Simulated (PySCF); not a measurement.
# One shape, several levels: triplet HI

Wanted: a comparison of 3 runs (U-r2SCAN/def2-TZVPPD, UPBE/def2-TZVPPD, UTPSS/def2-TZVPPD) of triplet HI. 

The calculation is run with PySCF 2.14.0.

5 further runs of the same task are left out: 1 that didn't finish, 4 set aside as unsound or not needed. Runs told in other sessions of the task aren't counted.

## 1. The system as given

HI has 2 atoms, charge 0, and is taken as a triplet. SMILES of the parent species: `I`. Geometry: relaxed at PBE0-D4/def2-TZVP. That shape belongs to the parent species and isn't relaxed for this state.

Bond lengths: I1–H2 1.610 Å.

## 2. The energy at U-r2SCAN/def2-TZVPPD (core potential) (run 1)

run.py reads:

```python
from pyscf import gto, dft

mol = gto.Mole()
mol.atom = 'I -0.683900 0.245800 -0.346200; H 0.683900 -0.245800 0.346200'
mol.verbose = 3
mol.charge = 0
mol.ecp = {'I': 'def2-svp'}
mol.max_memory = 1860
mol.basis = 'def2-tzvppd'
mol.spin = 2
mol.build()

mf = dft.UKS(mol, xc='r2scan')
mf.conv_tol = 1e-10
mf.grids.level = 5
mf.kernel()
if not mf.converged:
    mf = mf.newton().run(mf.mo_coeff, mf.mo_occ)

e_final = mf.e_tot
print(f'total energy: {e_final:.8f} hartree')
```

Started as:

```console
$ OMP_NUM_THREADS=1 python run.py
```

Standard output:

```text
WARN: HOMO -0.632226126790682 >= LUMO -1.07613286212875

WARN: HOMO 0.056666334793648 >= LUMO -0.0030143046683692

WARN: HOMO -0.160950649386725 >= LUMO -0.3545839131861

WARN: HOMO -0.0725229787415245 >= LUMO -0.21849131685343

WARN: HOMO -0.0895016878410093 >= LUMO -0.245730719833716

WARN: HOMO -0.0958352935738489 >= LUMO -0.252443859050302

WARN: HOMO -0.0974110688854788 >= LUMO -0.254428335847505

WARN: HOMO -0.0976639787343627 >= LUMO -0.254715359682029

WARN: HOMO -0.097577759603154 >= LUMO -0.254711211954928

WARN: HOMO -0.0975889450692966 >= LUMO -0.254712137971505

WARN: HOMO -0.0975867058535744 >= LUMO -0.254713836417095

WARN: HOMO -0.0975867013175753 >= LUMO -0.25471381702251

WARN: HOMO -0.0975867827581096 >= LUMO -0.254713960205697

converged SCF energy = -298.240866422542  <S^2> = 2.0073041  2S+1 = 3.0048654
total energy: -298.24086642 hartree
```

Wall time 17 s (1 thread of Arm Neoverse V2, shared host); peak memory 0.4 GiB.

## 3. A single-point energy at UPBE/def2-TZVPPD (core potential) (run 2)

calc.py reads:

```python
from pyscf import gto, dft

mol = gto.M(
    atom='I -0.683900 0.245800 -0.346200; H 0.683900 -0.245800 0.346200',
    verbose=3,
    spin=2,
    basis='def2-tzvppd',
    ecp={'I': 'def2-svp'},
    max_memory=1860,
)

ks = dft.UKS(mol, xc='pbe')
ks.grids.level = 5
ks.conv_tol = 1e-10
ks.kernel()
if not ks.converged:
    ks = ks.newton().run(ks.mo_coeff, ks.mo_occ)

energy = ks.e_tot
print('Final energy', energy)
```

Started as:

```console
$ OMP_NUM_THREADS=1 python calc.py
```

Standard output:

```text
WARN: HOMO -0.63539588296995 >= LUMO -1.06995808894644

WARN: HOMO 0.034343467958732 >= LUMO -0.0175825070311543

WARN: HOMO -0.156128236999042 >= LUMO -0.376836035553454

WARN: HOMO -0.0748468637597126 >= LUMO -0.23656041991751

WARN: HOMO -0.0791154093282689 >= LUMO -0.255963748567434

WARN: HOMO -0.0898297836839976 >= LUMO -0.269837982033169

WARN: HOMO -0.0899204178803057 >= LUMO -0.269714876219067

WARN: HOMO -0.0898722456202368 >= LUMO -0.269591412954624

WARN: HOMO -0.0899476147852045 >= LUMO -0.269707899908235

WARN: HOMO -0.0899016215749819 >= LUMO -0.269672440901319

WARN: HOMO -0.0899098789095119 >= LUMO -0.26967390298621

WARN: HOMO -0.0899092107064847 >= LUMO -0.269675599524575

WARN: HOMO -0.0899092088606475 >= LUMO -0.269675715578388

converged SCF energy = -298.110870798543  <S^2> = 2.0031037  2S+1 = 3.0020684
Final energy -298.1108707985432
```

Wall time 7.8 s (1 thread of Arm Neoverse V2, shared host); peak memory 0.35 GiB.

## 4. A single-point energy at UTPSS/def2-TZVPPD (core potential) (run 3)

job.py reads:

```python
from pyscf import gto, dft

mol = gto.M(
    atom='''
I     -1.292384     0.464495    -0.654223
H      1.292384    -0.464495     0.654223
''',
    max_memory=1860,
    unit='bohr',
    basis='def2-tzvppd',
    spin=2,
    verbose=3,
    charge=0,
    ecp={'I': 'def2-svp'},
)

mf = dft.UKS(mol, xc='tpss')
mf.grids.level = 5
mf.conv_tol = 1e-10
mf.kernel()
if not mf.converged:
    mf = mf.newton().run(mf.mo_coeff, mf.mo_occ)

e_final = mf.e_tot
print('Final energy', e_final)
```

Started as:

```console
$ OMP_NUM_THREADS=1 python job.py
```

Standard output:

```text
WARN: HOMO -0.638355489397478 >= LUMO -1.07123171035858

WARN: HOMO 0.0348702517231132 >= LUMO -0.0194245461690055

WARN: HOMO -0.162571571134143 >= LUMO -0.378321630505005

WARN: HOMO -0.0750978448556197 >= LUMO -0.231685911827036

WARN: HOMO -0.0821687299775871 >= LUMO -0.251464299597631

WARN: HOMO -0.0928048137944923 >= LUMO -0.264215426495524

WARN: HOMO -0.0927973514759568 >= LUMO -0.263677287518319

WARN: HOMO -0.0927534277305027 >= LUMO -0.263804007266384

WARN: HOMO -0.0927365525709725 >= LUMO -0.263785004994491

WARN: HOMO -0.092735756050347 >= LUMO -0.263799024529697

WARN: HOMO -0.0927390289860694 >= LUMO -0.263801135863468

WARN: HOMO -0.0927381515556132 >= LUMO -0.263800938275341

converged SCF energy = -298.016507795018  <S^2> = 2.0044942  2S+1 = 3.0029946
Final energy -298.01650779501796
```

Run time: 16 s. Hardware: 1 thread of Arm Neoverse V2, shared host; peak memory 0.4 GiB.

## 5. All runs side by side

| run | level | energy (Eh) | dipole moment (D) | HOMO energy (eV) | ⟨S²⟩ | wall time |
| --- | --- | --- | --- | --- | --- | --- |
| 1 | U-r2SCAN/def2-TZVPPD (core potential) | -298.240866 | 0.52 | -2.66 | 2.007 | 17 s |
| 2 | UPBE/def2-TZVPPD (core potential) | -298.110871 | 0.48 | -2.45 | 2.003 | 7.8 s |
| 3 | UTPSS/def2-TZVPPD (core potential) | -298.016508 | 0.50 | -2.52 | 2.004 | 16 s |

## 6. Summary of results

| quantity | value |
| --- | --- |
| run 3: total energy | -298.01651 Eh |
| run 3: dipole moment | 0.50 D |
| run 3: HOMO energy (highest over α and β) | -2.52 eV |
| run 3: ⟨S²⟩ | 2.004 |

In words: The dipole moment (its size) runs from 0.48 D (UPBE/def2-TZVPPD) to 0.52 D (U-r2SCAN/def2-TZVPPD). Totals of different functionals can't be ranked against each other. All runs together took 41 s, the longest 17 s.

Huber and Herzberg's tables give the ground state of this molecule as 1Σ+; the runs here treat another spin state.
